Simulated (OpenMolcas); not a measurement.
**Ir³⁺ among point charges: CASSCF and CASPT2 levels and susceptibility**

Aim: the splitting of the states of Ir³⁺ in the field of 5 point charges, its lowest levels with spin-orbit coupling and its magnetic susceptibility.

The numbers are computed with OpenMolcas 26.06 (state-averaged CASSCF and CASPT2, spin-orbit coupling by RASSI with atomic mean-field integrals), except any that are marked as measured or tabulated.

## 1. Starting point

| Item | Value |
| --- | --- |
| Species | Ir³⁺ (iridium, Z = 77, 74 electrons) |
| Basis | ANO-RCC-VDZP [7s6p4d2f], 59 functions |
| Scalar Hamiltonian | DKH2, point nucleus |
| Inactive shells | 1s 2s 2p 3s 3p 3d 4s 4p 4d 4f 5s 5p |
| Active space | 6 electrons in 5 orbitals (5d) |
| Some configurations of this space | 5d⁶ |
| Orbitals | optimised for each spin and parity, averaged over all roots |

Outer shells as boxes (Hund's rule):

5d6
```
5d [↑↓][↑ ][↑ ][↑ ][↑ ]
```

The ion sits among 5 point charges of -1.3 e arranged as a trigonal bipyramid (D3h), 1.94 Å from the ion, with the axial distance 2.095 Å.

Each step is its own input file, run in one work folder so that later steps find the files of earlier ones. Labels, J, g values, rates, χT and fits are worked out afterwards by a script from the matrices that RASSI stores.

## 2. One- and two-electron integrals

Contents of a.inp:

```
&GATEWAY
Coord
1

Ir 0.0 0.0 0.0
Basis=ANO-RCC-VDZP
Group=NoSym
NoMove
AngMom=0.0 0.0 0.0
AMFI
XField
5 Angstrom 0
1.940000 0.000000 0.000000 -1.300000
-0.970000 1.680089 0.000000 -1.300000
-0.970000 -1.680089 0.000000 -1.300000
0.000000 0.000000 2.095200 -1.300000
0.000000 0.000000 -2.095200 -1.300000
&SEWARD
```

The run is started by

```
OMP_NUM_THREADS=1 MOLCAS_MEM=1689 MOLCAS_PROJECT=a pymolcas a.inp > a.log
```

Log:

```text
Basis set label: IR.ANO-RCC...7S6P4D2F.

      Electronic valence basis set:
      ------------------
      Associated Effective Charge  77.000000 au
      Associated Actual Charge     77.000000 au
      Nuclear Model: Point charge

      Shell  nPrim  nBasis  Cartesian Spherical Contaminant
         s      24       7        X
         p      21       6        X
         d      15       4                 X
         f      11       2                 X
                  Relativistic Douglas-Kroll-Hess integrals:
                    - DKH order of Hamiltonian: 2
                    - DKH order of Properties : 0
                  Atomic mean-field integrals
```

## 3. CASSCF: quintets, 5 roots

Contents of a.inp:

```
&RASSCF
FileOrb=start.orb
Symmetry=1
Spin=5
nActEl=6 0 0
Inactive=34
Ras2=5
CIRoot=5 5 1
SDav=5
CIMx=300
Iter=120 100
PrWF=0.3
OrbListing=Nothing
MaxOrb=0
>>> COPY $Project.JobIph JOB001
```

The run is started by

```
OMP_NUM_THREADS=1 MOLCAS_MEM=1689 MOLCAS_PROJECT=a pymolcas a.inp > a.log
```

start.orb holds the contracted functions of the basis, ordered by shell, or the orbitals of the step before.

Log (excerpt; [...] marks lines left out):

```text
[...]
      Number of active orbitals                  5
[...]
      Spin quantum number                      2.0
[...]
      Active orbitals                            5
[...]
      Number of CSFs                             5
      Number of root(s) required                 5
[...]
      Convergence after 11 iterations
[...]
      Natural orbitals and occupation numbers for root  1
      sym 1:   1.000000   1.000000   1.000000   2.000000   1.000000
      Natural orbitals and occupation numbers for root  2
      sym 1:   1.000000   2.000000   1.000000   1.000000   1.000000
      Natural orbitals and occupation numbers for root  3
      sym 1:   1.000000   1.000000   1.000000   1.000000   2.000000
::    RASSCF root number  1 Total energy: -17813.95368234
::    RASSCF root number  2 Total energy: -17813.95368234
::    RASSCF root number  3 Total energy: -17813.94365297
::    RASSCF root number  4 Total energy: -17813.94365296
::    RASSCF root number  5 Total energy: -17813.92072326
```

## 4. CASSCF: triplets, 45 roots

Contents of a.inp:

```
&RASSCF
FileOrb=start.orb
Symmetry=1
Spin=3
nActEl=6 0 0
Inactive=34
Ras2=5
CIRoot=45 45 1
SDav=45
CIMx=300
Iter=120 100
PrWF=0.3
OrbListing=Nothing
MaxOrb=0
>>> COPY $Project.JobIph JOB002
```

Log (excerpt; [...] marks lines left out):

```text
[...]
      Number of active orbitals                  5
[...]
      Spin quantum number                      1.0
[...]
      Active orbitals                            5
[...]
      Number of CSFs                            45
      Number of root(s) required                45
[...]
      Convergence after  7 iterations
[...]
      Natural orbitals and occupation numbers for root  1
      sym 1:   1.051891   1.910561   0.075096   1.910561   1.051891
      Natural orbitals and occupation numbers for root  2
      sym 1:   1.385447   1.481864   0.265344   1.481879   1.385465
      Natural orbitals and occupation numbers for root  3
      sym 1:   1.283962   1.302133   0.519578   1.652976   1.241351
::    RASSCF root number  1 Total energy: -17813.89439751
::    RASSCF root number  2 Total energy: -17813.87941730
::    RASSCF root number  3 Total energy: -17813.87923581
[...]
::    RASSCF root number 27 Total energy: -17813.83051547
::    RASSCF root number 28 Total energy: -17813.83051547
::    RASSCF root number 29 Total energy: -17813.82944552
::    RASSCF root number 30 Total energy: -17813.82944552
```

## 5. CASSCF: singlets, 50 roots

Contents of a.inp:

```
&RASSCF
FileOrb=start.orb
Symmetry=1
Spin=1
nActEl=6 0 0
Inactive=34
Ras2=5
CIRoot=50 50 1
SDav=50
CIMx=300
Iter=120 100
PrWF=0.3
OrbListing=Nothing
MaxOrb=0
>>> COPY $Project.JobIph JOB003
```

The run is started by

```
OMP_NUM_THREADS=1 MOLCAS_MEM=1689 MOLCAS_PROJECT=a pymolcas a.inp > a.log
```

Log (excerpt; [...] marks lines left out):

```text
[...]
      Number of active orbitals                  5
[...]
      Spin quantum number                      0.0
[...]
      Active orbitals                            5
[...]
      Number of CSFs                            50
      Number of root(s) required                50
[...]
      Convergence after  7 iterations
[...]
      Natural orbitals and occupation numbers for root  1
      sym 1:   0.072298   1.962410   1.001435   1.962384   1.001472
      Natural orbitals and occupation numbers for root  2
      sym 1:   0.072298   1.962384   1.001374   1.962410   1.001534
      Natural orbitals and occupation numbers for root  3
      sym 1:   0.123185   1.849978   1.088431   1.849978   1.088428
::    RASSCF root number  1 Total energy: -17813.85745191
::    RASSCF root number  2 Total energy: -17813.85745191
::    RASSCF root number  3 Total energy: -17813.84940215
[...]
::    RASSCF root number 27 Total energy: -17813.78499167
::    RASSCF root number 28 Total energy: -17813.76913839
::    RASSCF root number 29 Total energy: -17813.76718762
::    RASSCF root number 30 Total energy: -17813.76718762
```

(Continued in part 2 of 2.)

Of two timed runs behind this, the shorter took 22 s of wall time and the longer 29 s, on one thread (processor not recorded).
